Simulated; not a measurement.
# PtS2 (fluorite type): Wannier functions and tight-binding models, part 4 of 4

Aim: build maximally localised Wannier functions for PtS2 (fluorite type) from several sets of trial orbitals, and check spreads and centres, and how well the models interpolate the bands. The runs, in order: PBE, anion s p, 6×6×6; PBE, anion s p, 4×4×4; PBE, anion p, 6×6×6; PBE, metal d and anion p, 6×6×6; PBE, metal d and anion p, disentangled, 6×6×6; PBE, metal d, 6×6×6; r2SCAN, anion s p, 6×6×6; r2SCAN, anion p, 6×6×6; r2SCAN, metal d and anion p, 6×6×6 (level, trial orbitals, Wannier mesh).

Plane waves, PAW; no spin-orbit coupling unless a run is so named. The steps go on from the part before.

### Step 8. r2SCAN, anion s p, 6×6×6

input.yaml

```yaml
crystal:
  lattice:
    - [0.0, 2.9757935506, 2.9757935506]
    - [2.9757935506, 0.0, 2.9757935506]
    - [2.9757935506, 2.9757935506, 0.0]
  atoms:
    - { symbol: Pt, position: [0.0, 0.0, 0.0] }
    - { symbol: S, position: [0.25, 0.25, 0.25] }
    - { symbol: S, position: [0.75, 0.75, 0.75] }
kpoints:
  mp_grid: { grid: [6, 6, 6] }
  band_path:
    path:
      - [[0.0, 0.0, 0.0], [0.5, -2.140341704783e-35, 0.5], [0.625, 0.25, 0.625]]
      - [[0.375, 0.375, 0.75], [0.0, 0.0, 0.0], [0.5, 0.5, 0.5], [0.5, 0.25, 0.75], [0.5, -2.140341704783e-35, 0.5]]
    npoints: 10
hamiltonian:
  xc: r2scan
scf:
  occupations: { method: fermi_dirac, width: 0.02 }
  n_extra_bands: 6
output:
  forces: false
  stress: false
  eigenvalues: true
  wannier:
    kmesh: [6, 6, 6]
    projections: [{ species: S, l: s, shell: 3 }, { species: S, l: p, shell: 3 }]
    minimise: true
    write_hr: true
    conv_tol: 1.0e-08
    max_iter: 3000
```

The run is started by

```console
$ dft run input.yaml --threads 4 --pin off --max-ram 3686MiB --backend cpu --events-out ev --progress --plain --runs-dir out
```

The log of the run (excerpt; [...] marks lines left out):

```text
Warning: RAYON_NUM_THREADS=4 ignored (pool sized by the plan → 4); use --threads N
scf.n_extra_bands = 6 over 15 filled bands (N_el = 30.0): the run solves 21 bands
[...]
Pseudopotentials: kind: paw
Pseudopotential: Pt, paw, valence charge 18, recommended cutoff 500 eV (meta_gga), Pt.paw
Pseudopotential: S, paw, valence charge 6, recommended cutoff 500 eV (meta_gga), S.paw
Functional definition: r2SCAN
[...]
Crystal: 3 atoms, lattice volume = 52.703 Å³
[...]
SCF converged after 6 iterations
Free energy (F): -14347.551013 eV
[...]
E sigma→0 (E₀):  -14347.549944 eV
Entropy (-TS):   -0.002138 eV (-0.713 meV/atom)
Fermi energy:    12.392491 eV
[...]
--- Band table (eV; the first three rows and the last of 16) ---
[... band rows left out ...]
[...]
Wannier search: line search 1 of at most 3000: gauge-dependent spread (as the search counts it) 3.9717357 Å², largest recent change 3.5e-1 Å² and fall left 4.2e-4 Å² against conv_tol 1.0e-8 Å², 0 stops escaped
```

It took 4.4 s on 4 threads of Arm Neoverse V1, shared host; peak memory 0.5 GiB.

wannier.win names the bands that the functions span: 5-6, combinations of 7-17 (counted from 1; 15 are filled by count, though the bands overlap). Combinations are drawn from entangled bands, so such a model needn't follow any one band.

The head of wannier.spreads.toml:

```toml
omega_i_ang2 = 16.060314932994146
omega_d_ang2 = 0.02673453440370134
omega_od_ang2 = 1.8637244999621077
omega_total_ang2 = 17.950773967359954
least_projectability = 0.8075474252871965
b_vectors_match_mmn = true
n_iter = 25
converged = true
rejected_fitted_steps = 0
```

The functions (centres in Å, on-site energies from the highest level of the last filled band):

| n | x | y | z | spread (Å²) | on-site (eV) | nearest atoms | distance (Å) |
| --- | --- | --- | --- | --- | --- | --- | --- |
| 1 | 1.799 | 1.799 | 1.177 | 2.244 | -7.193 | S2 | 0.54 |
| 2 | 4.153 | 4.774 | 4.153 | 2.244 | -7.193 | S3 | 0.54 |
| 3 | 1.177 | 1.799 | 1.799 | 2.244 | -7.193 | S2 | 0.54 |
| 4 | 1.177 | 1.177 | 1.177 | 2.244 | -7.193 | S2 | 0.54 |
| 5 | 1.799 | 1.177 | 1.799 | 2.244 | -7.193 | S2 | 0.54 |
| 6 | 4.774 | 4.774 | 4.774 | 2.244 | -7.193 | S3 | 0.54 |
| 7 | 4.774 | 4.153 | 4.153 | 2.244 | -7.193 | S3 | 0.54 |
| 8 | 4.153 | 4.153 | 4.774 | 2.244 | -7.193 | S3 | 0.54 |

Along the path each interpolated band stays within 0.02, 0.02, 0.70, 0.77, 0.88, 1.79, 1.65, 1.65 eV of the nearest computed level, from the lowest band up.

Misses of an eV or more mean that the model does not follow those bands.

### Step 9. r2SCAN, anion p, 6×6×6

input.yaml: that of step 8 with these lines changed.

```diff
@@ -27,3 +27,3 @@
     kmesh: [6, 6, 6]
-    projections: [{ species: S, l: s, shell: 3 }, { species: S, l: p, shell: 3 }]
+    projections: [{ species: S, l: p, shell: 3 }]
     minimise: true
```

The run is started by

```console
$ dft run input.yaml --threads 4 --pin off --max-ram 3686MiB --backend cpu --events-out ev --progress --plain --runs-dir out
```

The log of the run (excerpt; [...] marks lines left out):

```text
Warning: RAYON_NUM_THREADS=4 ignored (pool sized by the plan → 4); use --threads N
scf.n_extra_bands = 6 over 15 filled bands (N_el = 30.0): the run solves 21 bands
[...]
[... 4 set-up lines as earlier in the session ...]
[...]
Crystal: 3 atoms, lattice volume = 52.703 Å³
[...]
SCF converged after 6 iterations
Free energy (F): -14347.551013 eV
[...]
E sigma→0 (E₀):  -14347.549944 eV
Entropy (-TS):   -0.002138 eV (-0.713 meV/atom)
Fermi energy:    12.392491 eV
[...]
--- Band table (eV; the first three rows and the last of 16) ---
[... band rows left out ...]
[...]
Wannier search: line search 1 of at most 3000: gauge-dependent spread (as the search counts it) 0.3910048 Å², largest recent change 4.4e-2 Å² and fall left 1.3e-5 Å² against conv_tol 1.0e-8 Å², 0 stops escaped
```

Run time: 4.1 s. Hardware: 4 threads of Arm Neoverse V1, shared host; peak memory 0.47 GiB.

wannier.win names the bands that the functions span: combinations of 7-17 (counted from 1; 15 are filled by count, though the bands overlap). Combinations are drawn from entangled bands, so such a model needn't follow any one band.

The head of wannier.spreads.toml:

```toml
omega_i_ang2 = 18.191562254006143
omega_d_ang2 = 0.031982826490692035
omega_od_ang2 = 0.3186754040296396
omega_total_ang2 = 18.542220484526474
least_projectability = 0.6025684292182703
b_vectors_match_mmn = true
n_iter = 26
converged = true
rejected_fitted_steps = 0
```

The functions (centres in Å, on-site energies from the highest level of the last filled band):

```
n      x      y      z  spread (Å²)  on-site (eV)  nearest atoms  distance (Å)
1  1.545  1.517  1.459        3.090        -4.535             S2          0.07
2  1.459  1.431  1.459        3.090        -4.535             S2          0.07
3  1.459  1.517  1.545        3.090        -4.535             S2          0.07
4  4.493  4.406  4.435        3.090        -4.535             S3          0.07
5  4.406  4.493  4.435        3.090        -4.535             S3          0.07
6  4.493  4.493  4.521        3.090        -4.535             S3          0.07
```

Along the path each interpolated band stays within 0.70, 0.80, 1.09, 1.57, 1.66, 1.65 eV of the nearest computed level, from the lowest band up.

Misses of an eV or more mean that the model does not follow those bands.

### Step 10. r2SCAN, metal d and anion p, 6×6×6

input.yaml: that of step 9 with these lines changed.

```diff
@@ -27,3 +27,3 @@
     kmesh: [6, 6, 6]
-    projections: [{ species: S, l: p, shell: 3 }]
+    projections: [{ species: Pt, l: d, shell: 5 }, { species: S, l: p, shell: 3 }]
     minimise: true
@@ -32 +32,5 @@
     max_iter: 3000
+  write_density: true
+  write_potential: true
+  elf: true
+  volumetric_format: npy
```

The run is started by

```console
$ dft run input.yaml --threads 4 --pin off --max-ram 3686MiB --backend cpu --events-out ev --progress --plain --runs-dir out
```

The log of the run (excerpt; [...] marks lines left out):

```text
Warning: RAYON_NUM_THREADS=4 ignored (pool sized by the plan → 4); use --threads N
scf.n_extra_bands = 6 over 15 filled bands (N_el = 30.0): the run solves 21 bands
[...]
[... 4 set-up lines as earlier in the session ...]
[...]
Crystal: 3 atoms, lattice volume = 52.703 Å³
[...]
SCF converged after 6 iterations
Free energy (F): -14347.551013 eV
[...]
E sigma→0 (E₀):  -14347.549944 eV
Entropy (-TS):   -0.002138 eV (-0.713 meV/atom)
Fermi energy:    12.392491 eV
[...]
--- Band table (eV; the first three rows and the last of 16) ---
[... band rows left out ...]
[...]
Wannier search: line search 1 of at most 3000: gauge-dependent spread (as the search counts it) 0.8798544 Å², largest recent change 1.8e-1 Å² and fall left 3.8e-5 Å² against conv_tol 1.0e-8 Å², 0 stops escaped
```

It took 5 s on 4 threads of Arm Neoverse V1, shared host; peak memory 0.52 GiB.

wannier.win names the bands that the functions span: 7-17 (counted from 1; 15 are filled by count, though the bands overlap).

The head of wannier.spreads.toml:

```toml
omega_i_ang2 = 15.832290459904407
omega_d_ang2 = 0.004903856529480802
omega_od_ang2 = 0.8111435073207968
omega_total_ang2 = 16.648337823754684
least_projectability = 0.5455242281275913
b_vectors_match_mmn = true
n_iter = 56
converged = true
rejected_fitted_steps = 0
```

The functions (centres in Å, on-site energies from the highest level of the last filled band):

```csv
n,x,y,z,spread (Å²),on-site (eV),nearest atoms,distance (Å)
1,0.000,0.000,0.000,1.127,-4.506,Pt1,0.00
2,0.000,0.000,0.000,1.213,-3.725,Pt1,0.00
3,0.000,0.000,0.000,1.213,-3.725,Pt1,0.00
4,0.000,0.000,0.000,1.168,-4.139,Pt1,0.00
5,0.000,0.000,0.000,1.168,-4.137,Pt1,0.00
6,1.521,1.553,1.455,1.793,-4.148,S2,0.08
7,1.423,1.455,1.455,1.793,-4.148,S2,0.08
8,1.521,1.455,1.553,1.793,-4.148,S2,0.08
9,4.529,4.497,4.497,1.793,-4.148,S3,0.08
10,4.431,4.398,4.497,1.793,-4.148,S3,0.08
11,4.431,4.497,4.398,1.793,-4.148,S3,0.08
```

Along the path each interpolated band stays within 0.00, 0.00, 0.01, 0.00, 0.00, 0.01, 0.01, 0.00, 0.02, 0.02, 0.01 eV of the nearest computed level, from the lowest band up.

### Step 11. All runs side by side

| run | functions | total spread (Å²) | invariant part (Å²) | mean spread (Å²) | largest miss of a band (eV) | time |
| --- | --- | --- | --- | --- | --- | --- |
| PBE, anion s p, 6×6×6 | 8 | 18.042 | 16.146 | 2.255 | 1.75 | 2.5 s |
| PBE, anion s p, 4×4×4 | 8 | 15.144 | 13.190 | 1.893 | 1.44 | 1.6 s |
| PBE, anion p, 6×6×6 | 6 | 18.675 | 18.322 | 3.113 | 1.50 | 2.2 s |
| PBE, metal d and anion p, 6×6×6 | 11 | 16.914 | 16.050 | 1.538 | 0.03 | 3 s |
| PBE, metal d and anion p, disentangled, 6×6×6 | 11 | 16.695 | 15.894 | 1.518 | 0.37 | 4.2 s |
| PBE, metal d, 6×6×6 | 5 | 19.721 | 19.069 | 3.944 | 1.25 | 1.5 s |
| r2SCAN, anion s p, 6×6×6 | 8 | 17.951 | 16.060 | 2.244 | 1.79 | 4.4 s |
| r2SCAN, anion p, 6×6×6 | 6 | 18.542 | 18.192 | 3.090 | 1.66 | 4.1 s |
| r2SCAN, metal d and anion p, 6×6×6 | 11 | 16.648 | 15.832 | 1.513 | 0.02 | 5 s |

### Step 12. Summary of results

This closing draws on all 4 parts.

| quantity | value |
| --- | --- |
| total spread, PBE, anion s p, 6×6×6 | 18.04 Å² over 8 functions |
| total spread, PBE, anion s p, 4×4×4 | 15.14 Å² over 8 functions |
| total spread, PBE, anion p, 6×6×6 | 18.68 Å² over 6 functions |
| total spread, PBE, metal d and anion p, 6×6×6 | 16.91 Å² over 11 functions |
| total spread, PBE, metal d and anion p, disentangled, 6×6×6 | 16.69 Å² over 11 functions |
| total spread, PBE, metal d, 6×6×6 | 19.72 Å² over 5 functions |
| total spread, r2SCAN, anion s p, 6×6×6 | 17.95 Å² over 8 functions |
| total spread, r2SCAN, anion p, 6×6×6 | 18.54 Å² over 6 functions |
| total spread, r2SCAN, metal d and anion p, 6×6×6 | 16.65 Å² over 11 functions |
| centres of the first set | 0.54 Å from the nearest atom |

With PBE, anion s p, 6×6×6 the 8 functions move off the atoms, with a mean spread of 2.26 Å²; 89 % of the total is gauge invariant. The total spread goes from 15.14 Å² on 4×4×4 to 18.04 Å² on 6×6×6: finite differences in k understate it on coarse meshes, while the largest miss of a band goes from 1.44 to 1.75 eV. On one set and mesh the functional gives 18.04 (PBE), 17.95 (r2SCAN) Å². The disentangled models miss some band by up to 0.4 eV, which may lie outside their frozen windows.
